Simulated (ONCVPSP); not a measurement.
# Pseudopotential generation for copper: ONCV, PBE

Do these settings give a usable potential? It is generated, then checked for transferability, scattering, ghosts and hardness.

Program: ONCVPSP 4.0.1.1 (patched build). Reference atom: PBE, scalar-relativistic, spherical and spin-unpolarised. All values are calculated.

**1. The design**

The settings as typed:

| Property | Result |
| --- | --- |
| element | copper (Cu, Z = 29) |
| type | optimised norm-conserving Vanderbilt (ONCV) |
| frozen core | [Ar] |
| valence charge | 11 |
| reference configuration | 3d10 4s0.75 4p0.25 |
| partial waves | 4s: rc 2.30 bohr, ncon 3, nbas 7, qcut 3.4 1/bohr, 2 projectors, debl 3.4 Ha; 4p: rc 3.25 bohr, ncon 5, nbas 10, qcut 2.2 1/bohr, 2 projectors, debl 2.1 Ha; 3d: rc 1.40 bohr, ncon 4, nbas 8, qcut 9.6 1/bohr, 3 projectors, debl 1.5 Ha; f scattering state at 0.47 Ha: rc 2.65 bohr, ncon 4, nbas 7, qcut 4.6 1/bohr, 3 projectors, debl 1.4 Ha |
| local potential | polynomial inside 1.05 bohr (lpopt 4, dvloc0 0 Ha) |
| core correction | polynomial model core, fcfact 0.55 |

**2. Generation**

File Cu.dat:

```
# ATOM AND REFERENCE CONFIGURATION
# atsym  z   nc   nv     iexc    psfile
  Cu 29.00    5    3        4      upf
#
#   n    l    f
    1    0    2.00
    2    0    2.00
    2    1    6.00
    3    0    2.00
    3    1    6.00
    3    2   10.00
    4    0    0.75
    4    1    0.25
#
# PSEUDOPOTENTIAL AND OPTIMIZATION
# lmax
    3
#
#   l,   rc,      ep,       ncon, nbas, qcut
    0    2.30    0.00    3    7    3.40
    1    3.25    0.00    5   10    2.20
    2    1.40    0.00    4    8    9.60
    3    2.65    0.47    4    7    4.60
#
# LOCAL POTENTIAL
# lloc, lpopt,  rc(5),   dvloc0
    4    4    1.05    0.00
#
# VANDERBILT-KLEINMAN-BYLANDER PROJECTORs
# l, nproj, debl
    0    2    3.40
    1    2    2.10
    2    3    1.50
    3    3    1.40
#
# MODEL CORE CHARGE
# icmod, fcfact, rcfact
    1    0.55    0.00
#
# LOG DERIVATIVE ANALYSIS
# epsh1, epsh2, depsh
   -2.00    5.00    0.02
#
# OUTPUT GRID
# rlmax, drl
    6.00    0.01
#
# TEST CONFIGURATIONS
# ncnf
    4
# nvcnf
#   n    l    f
    3
    3    2   10.00
    4    0    1.00
    4    1    0.00
#
    3
    3    2   10.00
    4    0    0.00
    4    1    0.00
#
    3
    3    2    9.00
    4    0    0.00
    4    1    0.00
#
    3
    3    2    9.00
    4    0    1.00
    4    1    0.00
#
```

Started as:

```console
$ oncvpsp.x < Cu.dat > Cu.out
```

What the program wrote to Cu.out (without the consistency checks and plot data):

```text
ONCVPSP  (Optimized Norm-Conservinng Vanderbilt PSeudopotential)
scalar-relativistic version 4.0.1.1, modified

#   n    l    f        energy (Ha)
    1    0    2.00    -3.2529656E+02
    2    0    2.00    -3.9065817E+01
    2    1    6.00    -3.3718988E+01
    3    0    2.00    -4.2373485E+00
    3    1    6.00    -2.6734696E+00
    3    2   10.00    -2.0720347E-01
    4    0    0.75    -1.8521822E-01
    4    1    0.25    -3.7557355E-02

Reference configufation results
  iterations    46
  all-electron total energy (Ha)   -1.65481287D+03

Begin loop to  construct optimized pseudo wave functions
and semi-local pseudopoentials for all angular momenta

   Wellstate for l =  0  n =  7
     eigenvalue =   3.2148
     asymptotic potential =   3.7148
     half-point radius =  4.4232

Calculating optimized projector #   1

 for l=   0

    Fraction of norm inside rc  0.354246
    Optimizing pswf for qcut=   3.40 a_B^-1,  ecut=   5.78 Ha
    Residual kinetic energy error=  1.03D-04 Ha

    Energy error per electron        Cutoff
         Ha          eV             Ha
         0.01000     0.27211        2.47
         0.00100     0.02721        4.30
         0.00010     0.00272        5.91
         0.00001     0.00027       25.11

Calculating optimized projector #   2

 for l=   0

    Fraction of norm inside rc  0.127412
    Optimizing pswf for qcut=   3.40 a_B^-1,  ecut=   5.78 Ha
    Residual kinetic energy error=  3.39D-02 Ha

    Energy error per electron        Cutoff
         Ha          eV             Ha
         0.01000     0.27211        7.62
         0.00100     0.02721       28.87
         0.00010     0.00272       40.85
         0.00001     0.00027       79.00

   Wellstate for l =  1  n =  7
     eigenvalue =   2.0624
     asymptotic potential =   2.5624
     half-point radius =  5.8744

Calculating optimized projector #   1

 for l=   1

    Fraction of norm inside rc  0.246941
    Optimizing pswf for qcut=   2.20 a_B^-1,  ecut=   2.42 Ha
    Residual kinetic energy error=  2.07D-05 Ha

    Energy error per electron        Cutoff
         Ha          eV             Ha
         0.01000     0.27211        0.65
         0.00100     0.02721        1.25
         0.00010     0.00272        1.81
         0.00001     0.00027        7.03

Calculating optimized projector #   2

 for l=   1

    Fraction of norm inside rc  0.226799
    Optimizing pswf for qcut=   2.20 a_B^-1,  ecut=   2.42 Ha
    Residual kinetic energy error=  1.71D-01 Ha

    Energy error per electron        Cutoff
         Ha          eV             Ha
         0.01000     0.27211        3.64
         0.00100     0.02721        6.01
         0.00010     0.00272       31.22
         0.00001     0.00027       38.66

   Wellstate for l =  2  n =  5
     eigenvalue =   1.2928
     asymptotic potential =   1.7928
     half-point radius =  4.6491

   Wellstate for l =  2  n =  5
     eigenvalue =   2.7928
     asymptotic potential =   3.2928
     half-point radius =  2.9924

Calculating optimized projector #   1

 for l=   2

    Fraction of norm inside rc  0.786553
    Optimizing pswf for qcut=   9.59 a_B^-1,  ecut=  45.99 Ha
    Residual kinetic energy error=  3.62D-04 Ha

    Energy error per electron        Cutoff
         Ha          eV             Ha
         0.01000     0.27211       37.04
         0.00100     0.02721       43.21
         0.00010     0.00272       90.12
         0.00001     0.00027      157.05

Calculating optimized projector #   2

 for l=   2

    Fraction of norm inside rc  0.055335
    Optimizing pswf for qcut=   9.59 a_B^-1,  ecut=  45.99 Ha
    Residual kinetic energy error=  2.66D-04 Ha

    Energy error per electron        Cutoff
         Ha          eV             Ha
         0.01000     0.27211       34.25
         0.00100     0.02721       42.08
         0.00010     0.00272       58.07
         0.00001     0.00027      134.32

Calculating optimized projector #   3

 for l=   2

    Fraction of norm inside rc  0.109311
    Optimizing pswf for qcut=   9.59 a_B^-1,  ecut=  45.99 Ha
    Residual kinetic energy error=  1.55D-03 Ha

    Energy error per electron        Cutoff
         Ha          eV             Ha
         0.01000     0.27211       39.73
         0.00100     0.02721       47.56
         0.00010     0.00272       72.96
         0.00001     0.00027      152.45

   Wellstate for l =  3  n =  4
     eigenvalue =   0.4700
     asymptotic potential =   0.9700
     half-point radius =  6.3723

   Wellstate for l =  3  n =  5
     eigenvalue =   1.8700
     asymptotic potential =   2.3700
     half-point radius =  4.2732

   Wellstate for l =  3  n =  6
     eigenvalue =   3.2700
     asymptotic potential =   3.7700
     half-point radius =  4.2133

Calculating optimized projector #   1

 for l=   3

    Fraction of norm inside rc  0.041536
    Optimizing pswf for qcut=   4.60 a_B^-1,  ecut=  10.58 Ha
    Residual kinetic energy error=  9.20D-07 Ha

    Energy error per electron        Cutoff
         Ha          eV             Ha
         0.01000     0.27211        1.35
         0.00100     0.02721        2.76
         0.00010     0.00272        5.61
         0.00001     0.00027        8.27

Calculating optimized projector #   2

 for l=   3

    Fraction of norm inside rc  0.391915
    Optimizing pswf for qcut=   4.60 a_B^-1,  ecut=  10.58 Ha
    Residual kinetic energy error=  5.32D-04 Ha

    Energy error per electron        Cutoff
         Ha          eV             Ha
         0.01000     0.27211        6.93
         0.00100     0.02721        9.97
         0.00010     0.00272       15.52
         0.00001     0.00027       32.83

Calculating optimized projector #   3

 for l=   3

    Fraction of norm inside rc  0.266543
    Optimizing pswf for qcut=   4.60 a_B^-1,  ecut=  10.58 Ha
    Residual kinetic energy error=  1.19D-02 Ha

    Energy error per electron        Cutoff
         Ha          eV             Ha
         0.01000     0.27211       10.66
         0.00100     0.02721       13.92
         0.00010     0.00272       22.40
         0.00001     0.00027       35.64

Construct Vanderbilt / Kleinmman-Bylander projectors

B matrix Hermiticity error, ll=   0
   1   2    9.9918E-05

  Orthonormal projector coefficients  7.5525E+00  9.5593E-01

B matrix Hermiticity error, ll=   1
   1   2    1.8878E-05

  Orthonormal projector coefficients  3.6279E+00  3.1296E-01

B matrix Hermiticity error, ll=   2
   1   2   -1.3399E-04
   1   3   -3.0722E-04
   2   3   -6.4796E-05

  Orthonormal projector coefficients -2.7488E+01 -9.6734E+00 -3.2458E+00

B matrix Hermiticity error, ll=   3
   1   2    1.3224E-05
   1   3   -1.1401E-05
   2   3    5.3077E-05

  Orthonormal projector coefficients  1.9483E+00 -1.7255E+00 -9.6205E-01

Model core correction analysis
  based on d2Exc/dn_idn_j

d2excae - all-electron derivatives

   -2.470468D-02   -7.008398D-03   -1.970631D-03
   -7.043184D-03   -2.581931D-02   -1.033298D-02
   -2.019230D-03   -1.064710D-02   -4.853415D-03

d2excps - pseudofunction derivatives with no core correction

   -3.818367D-02   -7.726456D-03   -2.094192D-03
   -7.761438D-03   -2.671525D-02   -1.057525D-02
   -2.143902D-03   -1.089773D-02   -4.926213D-03

rms 2nd derivative error    4.517557E-03

Polynomial model core charge

d2excps - pseudofunction derivatives with core correction

   -2.675727D-02   -7.025409D-03   -1.968835D-03
   -7.060227D-03   -2.555977D-02   -1.023720D-02
   -2.017459D-03   -1.055147D-02   -4.804361D-03

rms 2nd derivative error    6.913563E-04

Pseudoatom total energy  -47.712441

Diagnostic tests using Vanderbilt-Kleinman-Bylander pseudopotentials
  1 or more projectors used as specified by nproj input data

   l    rcore       rmatch      e in        delta e   norm test  slope test

   0   2.3034987   2.3734379  -0.1852182   0.0000152   1.0000367   1.0008422
   0   2.3034987   2.3734379   3.2147818   0.0003975   1.0000397   1.0000397

   1   3.2588986   3.3578458  -0.0375574   0.0000000   1.0000021   0.9999977
   1   3.2588986   3.3578458   2.0624426   0.0000092   1.0000623   1.0000623

   2   1.4020244   1.4445929  -0.2072035  -0.0000040   1.0001373   1.0001431
   2   1.4020244   1.4445929   1.2927965   0.0000131   1.0002734   1.0002734
   2   1.4020244   1.4445929   2.7927965   0.0000656   1.0002670   1.0002670

   3   2.6591296   2.7398665   0.4700000   0.0000051   1.0000234   1.0000234
   3   2.6591296   2.7398665   1.8700000   0.0000067   1.0000692   1.0000692
   3   2.6591296   2.7398665   3.2700000   0.0000278   1.0001010   1.0001010

 Testing for bound ghosts
   n   l    E NL Schr. Eq   E Basis Diag.   E Cutoff

   1   0       -0.185203       -0.180101     35.18

   2   1       -0.037557       -0.029743     46.91

   3   2       -0.207207       -0.203269    225.55

 Testing for highly-localized positive-energy ghosts
       l    <radius>/rc     E Basis Diag.   E Cutoff

       0        0.262294        2.464664     35.18  WARNING - GHOST(+)

       1        0.771750        3.375884     46.91  WARNING - GHOST(+)

Test configuration 0

   n   l     f        eae           eps        diff
   1   0  2.0000 -325.29655618
   2   0  2.0000  -39.06581687
   2   1  6.0000  -33.71898781
   3   0  2.0000   -4.23734846
   3   1  6.0000   -2.67346961
   3   2 10.0000   -0.20720347   -0.20720748   -4.01D-06
   4   0  0.7500   -0.18521822   -0.18520300    1.52D-05
   4   1  0.2500   -0.03755736   -0.03755735    6.61D-09

    Total energies and differences
      AE_ref= -1.65481287D+03  AE_tst= -1.65481287D+03  dif=  0.00D+00
      PS_ref= -4.77124413D+01  PS_tst= -4.77124413D+01  dif= -2.57D-12
      PSP excitation error=  2.57D-12

Test configuration 1

   n   l     f        eae           eps        diff
   1   0  2.0000 -325.27451999
   2   0  2.0000  -39.04522397
   2   1  6.0000  -33.69828223
   3   0  2.0000   -4.21529237
   3   1  6.0000   -2.65123870
   3   2 10.0000   -0.18516466   -0.18520680   -4.21D-05
   4   0  1.0000   -0.16941097   -0.16936496    4.60D-05

    Total energies and differences
      AE_ref= -1.65481287D+03  AE_tst= -1.65484922D+03  dif= -3.64D-02
      PS_ref= -4.77124413D+01  PS_tst= -4.77487701D+01  dif= -3.63D-02
      PSP excitation error= -2.23D-05

Test configuration 2

   n   l     f        eae           eps        diff
   1   0  2.0000 -325.59186900
   2   0  2.0000  -39.35290449
   2   1  6.0000  -34.00678728
   3   0  2.0000   -4.53200588
   3   1  6.0000   -2.96913099
   3   2 10.0000   -0.50194273   -0.50194150    1.24D-06

    Total energies and differences
      AE_ref= -1.65481287D+03  AE_tst= -1.65454971D+03  dif=  2.63D-01
      PS_ref= -4.77124413D+01  PS_tst= -4.74490912D+01  dif=  2.63D-01
      PSP excitation error= -1.88D-04

Test configuration 3

psatom: WARNING lschvkbb convergence error n,l,iter=   2   1   3
ea(ii),et,emin,emax -3.755735E-02 -4.131308E-02 -4.131308E-02 -4.131308E-02
run_config: WARNING for fully non-local PS atom, stg. 1
 WARNING no output for configuration 4

Test configuration 4

   n   l     f        eae           eps        diff
   1   0  2.0000 -325.81263456
   2   0  2.0000  -39.59730067
   2   1  6.0000  -34.24885343
   3   0  2.0000   -4.75494132
   3   1  6.0000   -3.18662909
   3   2  9.0000   -0.69298089   -0.69550014   -2.52D-03
   4   0  1.0000   -0.49961358   -0.49964466   -3.11D-05

    Total energies and differences
      AE_ref= -1.65481287D+03  AE_tst= -1.65442365D+03  dif=  3.89D-01
      PS_ref= -4.77124413D+01  PS_tst= -4.73222734D+01  dif=  3.90D-01
      PSP excitation error= -9.48D-04
```

It took 6.3 s on 1 thread of Neoverse-V1, shared host.

All-electron and pseudo partial waves u(r) = r·R(r), from the program's wave files:

```csv
r (bohr),3d AE,3d PS,4s AE,4s PS
0.163,0.2734,0.0488,0.1542,0.0225
0.325,0.7164,0.3132,-0.0791,0.0490
0.488,0.9378,0.7387,-0.2495,0.0833
0.650,0.9685,1.0551,-0.2145,0.1277
0.813,0.9065,1.0990,-0.0750,0.1834
0.975,0.8140,0.9373,0.0878,0.2478
1.138,0.7176,0.7477,0.2386,0.3181
1.300,0.6289,0.6297,0.3624,0.3888
1.463,0.5498,0.5497,0.4588,0.4563
1.625,0.4815,0.4814,0.5289,0.5160
1.788,0.4221,0.4220,0.5774,0.5656
1.950,0.3711,0.3711,0.6073,0.6012
2.113,0.3268,0.3267,0.6227,0.6213
2.275,0.2886,0.2886,0.6263,0.6263
2.438,0.2552,0.2551,0.6208,0.6207
2.600,0.2262,0.2261,0.6083,0.6082
2.763,0.2006,0.2006,0.5904,0.5904
2.925,0.1783,0.1783,0.5688,0.5688
3.088,0.1586,0.1586,0.5444,0.5444
3.250,0.1413,0.1413,0.5184,0.5184
3.413,0.1259,0.1259,0.4912,0.4913
3.575,0.1123,0.1123,0.4639,0.4639
3.738,0.1003,0.1003,0.4364,0.4364
3.900,0.0896,0.0896,0.4095,0.4095
4.063,0.0801,0.0801,0.3831,0.3831
4.225,0.0717,0.0717,0.3577,0.3578
```

Densities times 4π (e/bohr³); a dash where the program caps the true core:

```csv
r (bohr),pseudo valence,true core,model core
0.163,0.9108,–,37.2
0.488,22.94,49.42,29.76
0.813,18.31,14.61,12.75
1.138,4.379,2.548,2.548
1.463,1.49,0.4081,0.4081
1.788,0.638,0.06626,0.06626
2.113,0.3102,0.01112,0.01112
2.438,0.1643,0.001928,0.001928
2.763,0.09253,0.0003439,0.0003439
3.088,0.0545,6.273e-05,6.273e-05
3.413,0.03323,1.166e-05,1.166e-05
3.738,0.02082,2.221e-06,2.221e-06
4.063,0.01336,4.135e-07,4.135e-07
```

**3. Transferability, from the output's test configurations**

1 test gave no usable energy difference (3d9 4s0 4p0).

Excitation and ionisation energies from 3d10 4s0.75 4p0.25, with the error of the potential.

| valence configuration | charge | ΔE all-electron (eV) | error AE − PS (meV) |
| --- | --- | --- | --- |
| 3d10 4s1 4p0 | 0 | -0.989 | -0.6 |
| 3d10 4s0 4p0 | +1 | 7.161 | -5.1 |
| 3d9 4s1 4p0 | +1 | 10.591 | -26 |

**4. Scattering by logarithmic derivatives**

Taken from the files of the generation run. The phase is arctan(r·R′/R) of the radial function R, unwrapped, with energies in Ha. A pole is an energy at which the radial function vanishes at the test radius. The pseudo phase is shifted by a multiple of π to meet the all-electron one at the reference energy. Levels narrower than the energy grid can be missing from the poles. The last column is the largest difference on the grid between −0.5 and +0.5 Ha.

| channel | radius (bohr) | reference (Ha) | poles AE | poles PS | window around the reference with phases within 0.05 rad (Ha) | largest difference near zero (rad) |
| --- | --- | --- | --- | --- | --- | --- |
| s | 2.33 | -0.19 | 1.00 | 0.98, 2.47 | below 2.2 | 0.002 |
| p | 3.30 | -0.04 | 0.48, 2.69 | 0.48, 2.65, 3.62 | below 1.2 | 0.001 |
| d | 1.42 | -0.21 | 0.40 | 0.40 | the whole range | 0.000 |
| f | 2.69 | 0.47 | 2.39 | 2.39 | the whole range | 0.000 |

Phases (rad) along the scan:

```csv
E (Ha),s AE,s PS,p AE,p PS
-1.98,1.246,1.244,1.385,1.385
-1.62,1.182,1.179,1.359,1.359
-1.26,1.070,1.067,1.320,1.320
-0.90,0.832,0.828,1.251,1.251
-0.54,0.167,0.164,1.083,1.083
-0.18,-0.843,-0.843,0.188,0.188
0.18,-1.271,-1.272,-1.316,-1.317
0.54,-1.447,-1.449,-1.603,-1.605
0.90,-1.548,-1.552,-1.822,-1.828
1.26,-1.624,-1.631,-2.801,-2.853
1.62,-1.699,-1.710,-4.355,-4.360
1.98,-1.792,-1.817,-4.573,-4.573
2.34,-1.953,-2.090,-4.658,-4.659
2.70,-2.366,-5.439,-4.714,-4.720
3.06,-3.525,-6.660,-4.766,-4.815
3.42,-4.210,-7.350,-4.836,-7.738
3.78,-4.427,-7.565,-4.997,-7.896
4.14,-4.527,-7.665,-6.266,-7.986
4.50,-4.586,-7.725,-7.559,-8.200
4.86,-4.627,-7.766,-7.718,-10.004
```

**5. Plane-wave cutoff and ghosts**

From the same output: the cutoffs (Ha) at which the residual kinetic energy of the hardest occupied pseudo-wave falls to 1 and 0.1 mHa per electron are 43 Ha and 90 Ha.

The program's own ghost test: no bound ghost flagged; GHOST(+) flagged for s at 67.1 eV, p at 91.9 eV.

Cutoff (Ha) at which the first wave of each channel reaches a given error (Ha per electron):

```csv
error,s,p,d,f
1.0e-02,2.5,0.6,37.0,1.3
3.2e-03,3.5,1.0,40.3,1.8
1.0e-03,4.3,1.3,43.2,2.8
3.2e-04,5.1,1.5,48.4,4.2
1.0e-04,5.9,1.8,90.1,5.6
3.2e-05,14.2,2.5,120.6,7.0
1.0e-05,25.1,7.0,157.0,8.3
```

**6. Summary of results**

| quantity | value |
| --- | --- |
| cutoffs for 1 and 0.1 mHa per electron, occupied waves | 43 Ha and 90 Ha |
| bound ghosts | none found |
| GHOST(+) flags | s at 67 eV, p at 92 eV |
| largest test error (AE − PS) | -26 meV, for 3d9 4s1 4p0 (1 test unsolved) |
| largest phase difference near zero energy, channels read | 0.002 rad |
| rms error of d²Exc/dn², without and with the model core | 4.52 and 0.69 mHa |

**Reading.** By total energies transferability is fair where solved: the largest error is 26 meV on 10.6 eV, for 3d9 4s1 4p0. Of the tests 1 gave no usable energy difference, which is a warning in itself. The potential is hard: the looser tolerance needs 43 Ha. At the looser tolerance the 3d wave is the slowest; 4s needs 4 Ha. The program's ghost test flags no bound state. Near zero energy the phases of the channels with partial waves agree within 0.002 rad. The program also flags highly localised states, GHOST(+) (s, p). All of this concerns the isolated atom, not yet a solid.
